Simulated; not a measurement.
# SmB2Br: one candidate of a structure search, part 3 of 3

Aim: relax a trial structure of SmB2Br and see where it ends.

DFT PBE, scalar-relativistic, plane waves, PAW; 4f electrons in the core of a trivalent norm-conserving potential.

## Step 5: Relaxation on the finer mesh

The end of the coarse run is made exact in the group found at a tolerance of 0.06 Å and reduced to its primitive cell.

The input, input.yaml:

```yaml
crystal:
  lattice:
    - [4.8900183922, 0.0, 0.0]
    - [-2.4450091961, 4.2348801526, 0.0]
    - [0.0, 0.0, 6.8881401583]
  atoms:
    - { symbol: Sm, position: [0.3333333333, 0.6666666667, 0.25] }
    - { symbol: Sm, position: [0.6666666667, 0.3333333333, 0.75] }
    - { symbol: B, position: [0.3333333333, 0.6666666667, 0.8628228233] }
    - { symbol: B, position: [0.3333333333, 0.6666666667, 0.6371771767] }
    - { symbol: B, position: [0.6666666667, 0.3333333333, 0.1371771767] }
    - { symbol: B, position: [0.6666666667, 0.3333333333, 0.3628228233] }
    - { symbol: Br, position: [0.0, 0.0, 0.0] }
    - { symbol: Br, position: [0.0, 0.0, 0.5] }
basis:
  ecutwfc: 690
kpoints:
  mp_grid: { grid: [12, 12, 6] }
hamiltonian:
  xc: pbe
  pseudopotentials:
    kind: paw
    paw: { Sm: "pseudopotentials/pbe/nc/lanthanide_3plus/Sm.nc.paw" }
scf:
  occupations: { method: gaussian, width: 0.1 }
output:
  forces: true
  stress: true
  eigenvalues: true
  write_density: true
  write_potential: true
  elf: true
  volumetric_format: npy
relax:
  adjacent_minimum: "off"
  f_tol: 0.01
  max_steps: 80
  cell: { stress_tol: 0.05 }
```

The run is started by

```
$ dft run input.yaml --threads 1 --pin off --max-ram 2560MiB --backend cpu --events-out ev --progress --plain --runs-dir out
```

Standard output:

```text
Warning: RAYON_NUM_THREADS=1 ignored (pool sized by the plan → 1); use --threads N
Sm: read from a norm-conserving record beside PAW files; such a site has no one-centre terms, and under a hybrid no exact exchange with its core (scaled_semilocal), whatever hamiltonian.pseudopotentials.frozen_core_exchange says
Engine: dft, x86_64-unknown-linux-gnu
Pseudopotentials: kind: paw
Pseudopotential: Sm, nc, valence charge 11, recommended cutoff 680.284656 eV (normal), <dir>
Pseudopotential: B, paw, valence charge 3, recommended cutoff 420 eV (normal), B.paw
Pseudopotential: Br, paw, valence charge 7, recommended cutoff 420 eV (normal), Br.paw
Functional definition: PBE
  parameter kappa = 0.804
  parameter beta = 0.06672455060314922
  exchange = pbe_x(kappa = kappa, mu = beta*pi^2/3)
  correlation = pbe_c(beta = beta)
Crystal: 8 atoms, lattice volume = 142.644 Å³
Basis set: ecut = 690 eV, 5861 PW (Γ), exchange–correlation on 90×90×120 points (8 copies of the dense FFT grid, shifted against one another)
Bands: 32, of which v1, the nominal top of the filled ones, is band 24 counted from 1 (23 counted from 0)
Symmetry: 24 space group operations
Space group: P63/mmc (ITA 194), of the structure as read, at distance tolerance 5.2e-5 Å
k-points: 76 of 864
Non-local potential: Sm, projectors of the file, l = 0: 2, l = 1: 2, l = 2: 2, l = 3: 1
Non-local potential: B, projectors of the file, l = 0: 2, l = 1: 2, l = 2: 1
Non-local potential: Br, projectors of the file, l = 0: 2, l = 1: 2, l = 2: 2
PAW form: soft (Blöchl's): semilocal exchange-correlation on the pseudo side does not see the compensation charge
PAW one-centre angular grid: B, 110 points (default); XC on 64 Gauss nodes
PAW one-centre angular grid: Br, 110 points (default); XC on 64 Gauss nodes
Initial density: superposition of atomic densities (chi_scale 0.1, normalization cell, long waves kept (reshape's long-wave potential 0.00 eV rms))
Initial wavefunctions: pseudopotential atomic-orbital guess
Functional: x = pbe(κ = 0.804, μ = 0.2195149727645171), c = pbe(β = 0.06672455060314922)
SCF iter   1: F=—  HF=-8379.453354 eV  |F-HF|=—  |Δ(HF+E_count)|=         —  Δρ=1.22e-1  dr2=6.23e1  ethr=3.10e-3  ⟨swp⟩=6.7  Hψ=11681  notcnv=0
preconditioner: auto → Kerker (q_TF=auto, 2.275 Å⁻¹)  [metal: Δε(μ)=0.007 eV  Ē_g=7.070 eV  σ=0.100 eV  W_gap=0.04  n_scr=22 (ndim 8)  ℏωp=17.6 eV  f_vac=0.000  D(μ)=4.75/eV (n_scr^D=34)]
SCF iter   2: F=—  HF=-8370.498698 eV  |F-HF|=—  |Δ(HF+E_count)|=    8.95e0  Δρ=6.13e-2  dr2=1.64e1  ethr=3.10e-3  ⟨swp⟩=3.2  Hψ=5268  notcnv=0  defer=170
SCF iter   3: F=—  HF=-8367.180896 eV  |F-HF|=—  |Δ(HF+E_count)|=    3.32e0  Δρ=1.22e-2  dr2=4.29e-1  ethr=3.10e-3  ⟨swp⟩=3.8  Hψ=5489  notcnv=0  defer=157
SCF iter   4: F=—  HF=-8367.072687 eV  |F-HF|=—  |Δ(HF+E_count)|=   1.08e-1  Δρ=5.17e-3  dr2=8.07e-2  ethr=8.94e-4  ⟨swp⟩=2.8  Hψ=4611  notcnv=0  defer=145
SCF iter   5: F=—  HF=-8367.049862 eV  |F-HF|=—  |Δ(HF+E_count)|=   2.28e-2  Δρ=9.71e-4  dr2=2.11e-3  ethr=1.68e-4  ⟨swp⟩=2.1  Hψ=3575  notcnv=0  defer=145
SCF iter   6: F=—  HF=-8367.050040 eV  |F-HF|=—  |Δ(HF+E_count)|=   1.78e-4  Δρ=2.34e-4  dr2=9.89e-5  ethr=4.39e-6  ⟨swp⟩=2.3  Hψ=3955  notcnv=0  defer=145
SCF iter   7: F=—  HF=-8367.049986 eV  |F-HF|=—  |Δ(HF+E_count)|=   5.44e-5  Δρ=4.08e-5  dr2=2.56e-6  ethr=2.06e-7  ⟨swp⟩=2.1  Hψ=3804  notcnv=0  defer=146
SCF iter   8: F=—  HF=-8367.049987 eV  |F-HF|=—  |Δ(HF+E_count)|=   1.08e-6  Δρ=8.74e-6  dr2=1.00e-7  ethr=5.32e-9  ⟨swp⟩=2.8  Hψ=4361  notcnv=0  defer=146
SCF iter   9: F=-8367.049987 eV  HF=-8367.049987 eV  |F-HF|=5.49e-10  |Δ(HF+E_count)|=   4.17e-8  Δρ=1.65e-6  dr2=4.53e-9  ethr=2.08e-10  ⟨swp⟩=19.5  Hψ=22497  notcnv=0
SCF 1 converged in 9 iterations: F = -8367.049987 eV  dr2 = 4.53e-9
relax step   1: F+E_penalty+E_count = -8367.04998666 eV  Δ(F+E_penalty+E_count) = +0.000e0 eV  max|allowed force component| = 2.432e-2 eV/Å  Δτ_max = 0.0000 Å  P = -0.006 GPa  Ω = 142.644 Å³  (9 SCF iters, dr2 threshold 1.00e-7 eV, accepted)
Crystal: 8 atoms, lattice volume = 142.909 Å³
Basis set: ecut = 690 eV, 5933 PW (Γ), exchange–correlation on 90×90×120 points (8 copies of the dense FFT grid, shifted against one another)
Initial density: handed on by an earlier stage of this run
Initial wavefunctions: those handed on with the density
iter 1 solved again at ethr=1.94e-5 eV; its pass at ethr=3.10e-3 eV (dr2=9.32e-3 eV) is discarded
SCF iter   1: F=—  HF=-8367.054703 eV  |F-HF|=—  |Δ(HF+E_count)|=         —  Δρ=1.91e-3  dr2=9.32e-3  ethr=1.94e-5  ⟨swp⟩=2.2  Hψ=14492  notcnv=0
preconditioner: auto → Kerker (q_TF=auto, 2.275 Å⁻¹)  [metal: Δε(μ)=0.007 eV  Ē_g=11.626 eV  σ=0.100 eV  W_gap=0.04  n_scr=22 (ndim 8)  ℏωp=20.6 eV  f_vac=0.000  D(μ)=6.93/eV (n_scr^D=60)]
SCF iter   2: F=—  HF=-8367.052807 eV  |F-HF|=—  |Δ(HF+E_count)|=   1.90e-3  Δρ=1.02e-3  dr2=2.91e-3  ethr=1.94e-5  ⟨swp⟩=1.2  Hψ=2483  notcnv=0
SCF iter   3: F=—  HF=-8367.052032 eV  |F-HF|=—  |Δ(HF+E_count)|=   7.75e-4  Δρ=1.80e-4  dr2=4.41e-5  ethr=6.06e-6  ⟨swp⟩=2.1  Hψ=3577  notcnv=0
SCF iter   4: F=—  HF=-8367.051964 eV  |F-HF|=—  |Δ(HF+E_count)|=   6.85e-5  Δρ=3.57e-5  dr2=3.43e-6  ethr=9.20e-8  ⟨swp⟩=2.4  Hψ=4327  notcnv=0
iter 5 did not close the SCF: its close was put off for the readings that it lacked (scf_convergence_deferred on its scf_iter line)
SCF iter   5: F=-8367.051963 eV  HF=-8367.051963 eV  |F-HF|=1.72e-8  |Δ(HF+E_count)|=   4.19e-7  Δρ=7.14e-6  dr2=6.77e-8  ethr=7.15e-9  ⟨swp⟩=2.1  Hψ=3845  notcnv=0
SCF iter   6: F=-8367.051963 eV  HF=-8367.051963 eV  |F-HF|=3.55e-10  |Δ(HF+E_count)|=   2.84e-8  Δρ=1.36e-6  dr2=2.25e-9  ethr=1.41e-10  ⟨swp⟩=9.5  Hψ=19765  notcnv=0
SCF 2 converged in 6 iterations: F = -8367.051963 eV  dr2 = 2.25e-9
relax step   2: F+E_penalty+E_count = -8367.05196348 eV  Δ(F+E_penalty+E_count) = -1.977e-3 eV  max|allowed force component| = 2.634e-2 eV/Å  Δτ_max = 0.0063 Å  P = +0.062 GPa  Ω = 142.909 Å³  energy of the carried Pulay correction = -4.575e-6 eV  (6 SCF iters, dr2 threshold 8.00e-7 eV, accepted)
Crystal: 8 atoms, lattice volume = 142.869 Å³
Basis set: ecut = 690 eV, 5921 PW (Γ), exchange–correlation on 90×90×120 points (8 copies of the dense FFT grid, shifted against one another)
iter 1 solved again at ethr=1.57e-6 eV; its pass at ethr=3.10e-3 eV (dr2=7.51e-4 eV) is discarded
SCF iter   1: F=—  HF=-8367.052870 eV  |F-HF|=—  |Δ(HF+E_count)|=         —  Δρ=5.98e-4  dr2=8.39e-4  ethr=1.57e-6  ⟨swp⟩=3.0  Hψ=13819  notcnv=0
preconditioner: auto → Kerker (q_TF=auto, 2.275 Å⁻¹)  [metal: Δε(μ)=0.006 eV  Ē_g=11.627 eV  σ=0.100 eV  W_gap=0.03  n_scr=22 (ndim 8)  ℏωp=20.6 eV  f_vac=0.000  D(μ)=7.18/eV (n_scr^D=60)]
SCF iter   2: F=—  HF=-8367.052703 eV  |F-HF|=—  |Δ(HF+E_count)|=   1.67e-4  Δρ=3.09e-4  dr2=2.42e-4  ethr=1.57e-6  ⟨swp⟩=1.3  Hψ=2509  notcnv=0
SCF iter   3: F=—  HF=-8367.052564 eV  |F-HF|=—  |Δ(HF+E_count)|=   1.39e-4  Δρ=5.39e-5  dr2=4.48e-6  ethr=5.05e-7  ⟨swp⟩=2.1  Hψ=3590  notcnv=0
iter 4 did not close the SCF: its close was put off for the readings that it lacked (scf_convergence_deferred on its scf_iter line)
SCF iter   4: F=-8367.052564 eV  HF=-8367.052564 eV  |F-HF|=2.78e-8  |Δ(HF+E_count)|=   9.55e-8  Δρ=7.79e-6  dr2=7.98e-8  ethr=9.33e-9  ⟨swp⟩=2.6  Hψ=4592  notcnv=0
iter 5 did not close the SCF: its close was put off for the readings that it lacked (scf_convergence_deferred on its scf_iter line)
SCF iter   5: F=-8367.052564 eV  HF=-8367.052564 eV  |F-HF|=2.15e-9  |Δ(HF+E_count)|=   3.74e-8  Δρ=1.89e-6  dr2=5.33e-9  ethr=1.66e-10  ⟨swp⟩=2.4  Hψ=4054  notcnv=0
SCF iter   6: F=-8367.052564 eV  HF=-8367.052564 eV  |F-HF|=3.82e-11  |Δ(HF+E_count)|=   2.81e-9  Δρ=3.75e-7  dr2=3.08e-10  ethr=1.11e-11  ⟨swp⟩=7.3  Hψ=16565  notcnv=0
SCF 3 converged in 6 iterations: F = -8367.052564 eV  dr2 = 3.08e-10
relax step   3: F+E_penalty+E_count = -8367.05256426 eV  Δ(F+E_penalty+E_count) = -6.008e-4 eV  max|allowed force component| = 1.543e-2 eV/Å  Δτ_max = 0.0019 Å  P = +0.005 GPa  Ω = 142.869 Å³  energy of the carried Pulay correction = -3.897e-6 eV  (6 SCF iters, dr2 threshold 4.89e-7 eV, accepted)
Crystal: 8 atoms, lattice volume = 142.808 Å³
iter 1 solved again at ethr=4.83e-8 eV; its pass at ethr=3.10e-3 eV (dr2=2.32e-5 eV) is discarded
SCF iter   1: F=—  HF=-8367.052654 eV  |F-HF|=—  |Δ(HF+E_count)|=         —  Δρ=8.48e-5  dr2=2.36e-5  ethr=4.83e-8  ⟨swp⟩=2.4  Hψ=12097  notcnv=0
preconditioner: auto → Kerker (q_TF=auto, 2.275 Å⁻¹)  [metal: Δε(μ)=0.001 eV  Ē_g=11.626 eV  σ=0.100 eV  W_gap=0.00  n_scr=22 (ndim 8)  ℏωp=20.6 eV  f_vac=0.000  D(μ)=7.15/eV (n_scr^D=60)]
SCF iter   2: F=—  HF=-8367.052652 eV  |F-HF|=—  |Δ(HF+E_count)|=   1.73e-6  Δρ=4.35e-5  dr2=7.14e-6  ethr=4.83e-8  ⟨swp⟩=1.5  Hψ=2567  notcnv=0
SCF iter   3: F=—  HF=-8367.052575 eV  |F-HF|=—  |Δ(HF+E_count)|=   7.71e-5  Δρ=1.02e-5  dr2=2.63e-7  ethr=1.49e-8  ⟨swp⟩=2.1  Hψ=3763  notcnv=0
SCF iter   4: F=—  HF=-8367.052575 eV  |F-HF|=—  |Δ(HF+E_count)|=   5.58e-8  Δρ=3.00e-6  dr2=2.95e-8  ethr=5.49e-10  ⟨swp⟩=2.1  Hψ=3921  notcnv=0
iter 5 did not close the SCF: its close was put off for the readings that it lacked (scf_convergence_deferred on its scf_iter line)
SCF iter   5: F=-8367.052575 eV  HF=-8367.052575 eV  |F-HF|=9.46e-11  |Δ(HF+E_count)|=   7.13e-9  Δρ=7.42e-7  dr2=1.06e-9  ethr=6.15e-11  ⟨swp⟩=2.1  Hψ=3739  notcnv=0
SCF iter   6: F=-8367.052575 eV  HF=-8367.052575 eV  |F-HF|=9.09e-12  |Δ(HF+E_count)|=  1.60e-10  Δρ=1.78e-7  dr2=5.02e-11  ethr=2.22e-12  ⟨swp⟩=6.4  Hψ=15756  notcnv=0
SCF 4 converged in 6 iterations: F = -8367.052575 eV  dr2 = 5.02e-11
relax step   4: F+E_penalty+E_count = -8367.05257499 eV  Δ(F+E_penalty+E_count) = -1.073e-5 eV  max|allowed force component| = 1.813e-3 eV/Å  Δτ_max = 0.0004 Å  P = +0.019 GPa  Ω = 142.808 Å³  energy of the carried Pulay correction = -2.828e-6 eV  (6 SCF iters, accepted)
Initial wavefunctions: pseudopotential atomic-orbital guess (no wavefunctions were taken with the density)
iter 1 solved again at ethr=1.51e-7 eV; its pass at ethr=3.10e-3 eV (dr2=7.24e-5 eV) is discarded
SCF iter   1: F=—  HF=-8367.052655 eV  |F-HF|=—  |Δ(HF+E_count)|=         —  Δρ=2.48e-6  dr2=7.70e-10  ethr=1.51e-7  ⟨swp⟩=5.2  Hψ=19765  notcnv=0
eigensolver tolerance schedule: the retry pair's looser diagonalisation over-reported the residual by 94040.91 of it (diagonalisation noise at an unbounded share of the residual, at the tolerance the schedule requests for it); recorded, not acted on — ethr = c·dr2/N_el stays at c = 1.0e-1
preconditioner: auto → Kerker (q_TF=auto, 2.275 Å⁻¹)  [metal: Δε(μ)=0.002 eV  Ē_g=11.627 eV  σ=0.100 eV  W_gap=0.01  n_scr=22 (ndim 8)  ℏωp=20.6 eV  f_vac=0.000  D(μ)=7.15/eV (n_scr^D=60)]
SCF iter   2: F=—  HF=-8367.052578 eV  |F-HF|=—  |Δ(HF+E_count)|=   7.65e-5  Δρ=1.27e-6  dr2=1.86e-10  ethr=1.60e-12  ⟨swp⟩=5.2  Hψ=8419  notcnv=0
iter 3 did not close the SCF: its close was put off for the readings that it lacked (scf_convergence_deferred on its scf_iter line)
SCF iter   3: F=-8367.052578 eV  HF=-8367.052578 eV  |F-HF|=3.86e-10  |Δ(HF+E_count)|=   2.00e-9  Δρ=5.17e-7  dr2=3.56e-11  ethr=1.00e-12  ⟨swp⟩=2.5  Hψ=4165  notcnv=0
iter 4 did not close the SCF: its close was put off for the readings that it lacked (scf_convergence_deferred on its scf_iter line)
SCF iter   4: F=-8367.052578 eV  HF=-8367.052578 eV  |F-HF|=6.18e-11  |Δ(HF+E_count)|=  3.29e-10  Δρ=2.05e-7  dr2=6.10e-12  ethr=1.00e-12  ⟨swp⟩=1.0  Hψ=2433  notcnv=0
iter 5 did not close the SCF: its close was put off for the readings that it lacked (scf_convergence_deferred on its scf_iter line)
SCF iter   5: F=-8367.052578 eV  HF=-8367.052578 eV  |F-HF|=3.64e-12  |Δ(HF+E_count)|=  6.00e-11  Δρ=4.03e-8  dr2=3.30e-13  ethr=1.00e-12  ⟨swp⟩=1.6  Hψ=2481  notcnv=0
iter 6 did not close the SCF: its close was put off for the readings that it lacked (scf_convergence_deferred on its scf_iter line)
SCF iter   6: F=-8367.052578 eV  HF=-8367.052578 eV  |F-HF|=1.82e-12  |Δ(HF+E_count)|=  7.28e-12  Δρ=4.23e-9  dr2=7.19e-15  ethr=1.00e-12  ⟨swp⟩=1.5  Hψ=2474  notcnv=0
SCF iter   7: F=-8367.052578 eV  HF=-8367.052578 eV  |F-HF|=0.00e0  |Δ(HF+E_count)|=  3.64e-12  Δρ=5.95e-10  dr2=4.27e-16  ethr=1.00e-12  ⟨swp⟩=4.8  Hψ=10027  notcnv=0
SCF 5 converged in 7 iterations: F = -8367.052578 eV  dr2 = 4.27e-16
relax step   5: F+E_penalty+E_count = -8367.05257806 eV  Δ(F+E_penalty+E_count) = -3.074e-6 eV  max|allowed force component| = 1.819e-3 eV/Å  Δτ_max = 0.0000 Å  P = +0.019 GPa  Ω = 142.808 Å³  stress off target by 2.26e-2 GPa  SCF on the basis re-selected at this cell (its energy is not comparable with the rows above)  (7 SCF iters)
basis re-selected at this cell: Δ(F+E_penalty+E_count) = -3.074e-6 eV, ΔP = +0.000 GPa vs the last step (what re-selecting the basis moved, of the pressure what is left beyond the Pulay correction that the steps carried, after the strain that the cell walked since its last selection, with what the two solves' SCF thresholds leave and, on support functions, any second-order correction that the steps lacked; it is no measure of the basis error at this ecutwfc). This SCF's stress stands 2.26e-2 GPa from its target on what of the cell is left free (relax.cell.stress_tol is 5.00e-2 GPa) and its largest allowed force component is 1.82e-3 eV/Å (relax.f_tol is 1.00e-2 eV/Å): within both
SCF converged after 7 iterations
Free energy (F): -8367.052578 eV
Harris-Foulkes:  -8367.052578 eV  (|F-HF|=0.00e0)
Internal energy: -8367.016811 eV  (E = F + TS)
E sigma→0 (E₀):  -8367.034694 eV
Entropy (-TS):   -0.035767 eV (-4.471 meV/atom)
Fermi energy:    8.745838 eV
--- Per-component energies (eV) ---
  E_band       = -142.156117
  E_kinetic    = 956.192885
  E_local      = -1254.566754  (includes V_loc(G=0)·N_el)
  E_nonlocal   = 261.229521
  E_hartree    = 326.227705
  E_xc         = -1192.568463
  E_vxc        = -722.830007  (∫ρ·V_xc dr)
  E_paw        = -4808.380726  (= ΣΔE_a)
  E_vpaw       = -34.637170  (= ΣTr[D̂ρ^β])
  E_aug_tail   = -0.000002  (compensation charges beyond the density's cutoff)
  E_ewald      = -2655.150978
  E_smearing   = -0.035767  (= −TS)
  E_closure    = -0.000000  (closes the sum)
  Σ components = -8367.052578   (vs F -8367.052578, Δ=0.00e0)
--- Forces (eV/Å), atoms counted from 1 ---
  atom   1  Sm     0.00000000    -0.00000000    -0.00000000
  atom   2  Sm     0.00000000     0.00000000     0.00000000
  atom   3  B      0.00000000    -0.00000000     0.00181898
  atom   4  B      0.00000000    -0.00000000    -0.00181898
  atom   5  B     -0.00000000     0.00000000    -0.00181898
  atom   6  B     -0.00000000     0.00000000     0.00181898
  atom   7  Br    -0.00000000     0.00000000    -0.00000000
  atom   8  Br    -0.00000000    -0.00000000     0.00000000
  max |Σ_I F_I| component: 5.55e-17 eV/Å
--- Stress (GPa, compression-positive) ---
        0.022649       0.000000      -0.000000
        0.000000       0.022649       0.000000
       -0.000000       0.000000       0.011407
  P = ⅓ Tr σ = 0.0189 GPa (0.189 kbar)
--- Band table (eV; the first three rows and the last of 76) ---
  k-point 0: bands = ["-31.8458", "-31.8387", "-11.3602", "-11.2759", "-11.2759", "-11.2454", "-11.2454", "-11.1622", "-7.1664", "-6.5362", "0.5581", "0.8134", "4.0078", "4.0078", "4.4414", "4.9534", "4.9534", "5.9855", "6.4028", "6.4327", "6.7276", "6.7276", "8.4689", "8.4699", "8.7469", "8.7469", "9.1924", "9.1924", "12.8414", "12.8414", "12.9113", "13.2006"]
  k-point 1: bands = ["-31.8453", "-31.8392", "-11.3479", "-11.2738", "-11.2738", "-11.2474", "-11.2474", "-11.1765", "-7.1268", "-6.5819", "0.6105", "0.8321", "4.0426", "4.0426", "4.5213", "4.8292", "4.8292", "5.7437", "5.8196", "6.7503", "6.9082", "6.9082", "8.5235", "8.5235", "8.6686", "8.7746", "9.4897", "9.4897", "12.2163", "12.2163", "13.1048", "13.7562"]
  k-point 2: bands = ["-31.8440", "-31.8405", "-11.3136", "-11.2682", "-11.2682", "-11.2530", "-11.2530", "-11.2148", "-7.0173", "-6.7036", "0.7312", "0.8598", "4.1494", "4.1494", "4.5751", "4.5751", "4.6856", "5.1661", "5.6754", "6.4426", "7.3144", "7.3144", "8.1727", "8.1727", "9.2257", "9.3272", "10.0355", "10.0355", "11.4447", "11.4447", "13.5280", "14.1662"]
  k-point 75: bands = ["-31.8409", "-31.8409", "-11.3394", "-11.3394", "-11.3213", "-11.3213", "-11.2028", "-11.2028", "-6.7748", "-6.7748", "0.8905", "0.8905", "2.8801", "2.8801", "4.8440", "4.8440", "4.9489", "4.9489", "6.6330", "6.6330", "8.0096", "8.0096", "9.0541", "9.0541", "9.5861", "9.5861", "11.2692", "11.2692", "12.3935", "12.3935", "12.9755", "12.9755"]
--- Relaxed structure (4 steps of the walk, 4 accepted, 1 SCFs on fresh bases) ---
  F+E_penalty+E_count = -8367.05257806 eV   max|allowed force component| = 1.819e-3 eV/Å   (the final SCF, on the basis selected at the relaxed cell)
  cell:  # Å, volume = 142.8075 Å³
    - [4.906235270274306, -2.4032844920927656e-34, 1.8212390291640494e-34]
    - [-2.453117635137153, 4.248924381000761, 1.3003319675473398e-35]
    - [8.727716628966367e-35, 1.6926480734965076e-34, 6.850523206720578]
  atoms:
    - { symbol: Sm, position: [0.3333333333333333, 0.6666666666666666, 0.24999999999999997] }
    - { symbol: Sm, position: [0.6666666666666666, 0.3333333333333333, 0.7499999999999998] }
    - { symbol: B, position: [0.3333333333333333, 0.6666666666666666, 0.8635184913336779] }
    - { symbol: B, position: [0.3333333333333333, 0.6666666666666666, 0.6364815086663219] }
    - { symbol: B, position: [0.6666666666666666, 0.3333333333333333, 0.1364815086663221] }
    - { symbol: B, position: [0.6666666666666666, 0.3333333333333333, 0.36351849133367786] }
    - { symbol: Br, position: [5.58747138479939e-34, -1.994390625610617e-34, 8.737527021656149e-36] }
    - { symbol: Br, position: [5.3249052361098575e-34, -1.994390625610617e-34, 0.49999999999999994] }
```

It took 10 min on 1 thread of AMD EPYC (Zen 3), shared host; peak memory 0.84 GiB.

Step by step:

| step | energy from step 1 (eV/cell) | largest force component (eV/Å) | pressure (GPa) | volume (Å³) |
| --- | --- | --- | --- | --- |
| 1 | 0.0000 | 0.0243 | -0.01 | 142.64 |
| 2 | -0.0020 | 0.0263 | 0.06 | 142.91 |
| 3 | -0.0026 | 0.0154 | 0.00 | 142.87 |
| 4 | -0.0026 | 0.0018 | 0.02 | 142.81 |
| 5 | -0.0026 | 0.0018 | 0.02 | 142.81 |

Step 1 is the start. Step 5 repeats the geometry before it on a plane-wave basis chosen anew for that cell, so its energy need not be comparable with the rows above.

|  | before | after | change |
| --- | --- | --- | --- |
| a (Å) | 4.890 | 4.906 | +0.3 % |
| b (Å) | 4.890 | 4.906 | +0.3 % |
| c (Å) | 6.888 | 6.851 | -0.5 % |
| volume (Å³/atom) | 17.83 | 17.85 | +0.1 % |
| shortest distance (Å) | 1.554 | 1.555 | +0.1 % |
| space group (0.01 Å) | P6_3/mmc | P6_3/mmc | same |

Forces and stress were held to the start's 24 operations: a distortion of lower symmetry was not tested.

Density in a lattice plane of the grid's cell (edges 4.91 and 6.85 Å, at 0.333 of the third edge), which holds Sm and B.

Ten even steps from ' ' (0.09 e/Å³) to '@' (2.31 e/Å³):
```
                        ..          
                    ..::::::..      
                  ..==##%%##==..    
                ..==@@%%**%%@@==..  
                ..**@@==..==@@**..  
                ..==@@%%**%%@@==..  
                  ..==%%@@%%==..    
                    ..::::::..      
                        ..          
                      ......        
                    ..::::::..      
                  ....::::::....    
                  ..::::..::::..    
                  ..::------::..    
                  ..::--==--::..    
                  ..::------::..    
                  ..::::..::::..    
                  ....::::::....    
                    ..::::::..      
                      ......        
```
Columns run along the first of these edges and rows up along the second, over one cell in 18 and 20 even steps from the bottom left corner. Atoms in the plane (fractional): Sm at (0.67, 0.75), B at (0.67, 0.14), B at (0.67, 0.36).

ELF in the same plane.

Values, 12 rows by 8 columns:
```
0.14 0.21 0.20 0.10 0.10 0.38 0.29 0.06
0.10 0.17 0.16 0.08 0.60 0.85 0.85 0.29
0.10 0.18 0.18 0.12 0.83 0.14 0.57 0.62
0.10 0.17 0.16 0.08 0.60 0.82 0.85 0.29
0.14 0.21 0.20 0.10 0.11 0.41 0.31 0.07
0.17 0.30 0.26 0.15 0.51 0.80 0.76 0.32
0.14 0.22 0.18 0.20 0.70 0.45 0.59 0.56
0.10 0.05 0.06 0.23 0.68 0.19 0.40 0.62
0.10 0.08 0.07 0.24 0.77 0.86 0.86 0.66
0.10 0.05 0.06 0.23 0.68 0.18 0.40 0.62
0.14 0.22 0.18 0.20 0.70 0.44 0.59 0.57
0.17 0.30 0.26 0.15 0.52 0.84 0.79 0.32
```
Columns run along the first of these edges and rows up along the second, over one cell in 8 and 12 even steps from the bottom left corner. Atoms in the plane (fractional): Sm at (0.67, 0.75), B at (0.67, 0.14), B at (0.67, 0.36).

Both are smooth fields of the valence electrons: close to the nuclei they are not physical.

Maxima of ELF outside the ion cores: 0.91 beside Br, off the lines to its neighbours, 0.8 Å from Br; 0.89 in the shell around Br, 0.9 Å from Br; 0.89 in the shell around B, 0.8 Å from B.

## Step 6: What came out

This closing draws on all 3 parts. Changes of volume or cell count from the first structure of part 1.

| quantity | value |
| --- | --- |
| symmetry at the end (tolerance 0.05 Å) | space group P6_3/mmc (No. 194) |
| conventional cell | a = 4.906 Å, b = 4.906 Å, c = 6.851 Å, α = 90.00°, β = 90.00°, γ = 120.00° |
| volume | 17.85 Å³/atom |
| energy over the elements | +0.43 eV/atom |
| gap on the mesh | none (metal) |

What this shows: The space group P6_3/mmc (No. 194) is kept, and the volume per atom shrinks by 20.3 % from the first guess. With a positive formation energy it can't be a ground state. No finished test with a distortion of lower symmetry is shown, so the end may be a saddle point. The runs treat Sm without spin-orbit coupling. The lanthanide's 4f electrons sit in the core of its potential, so it is trivalent by construction and shows no f bands or moments.

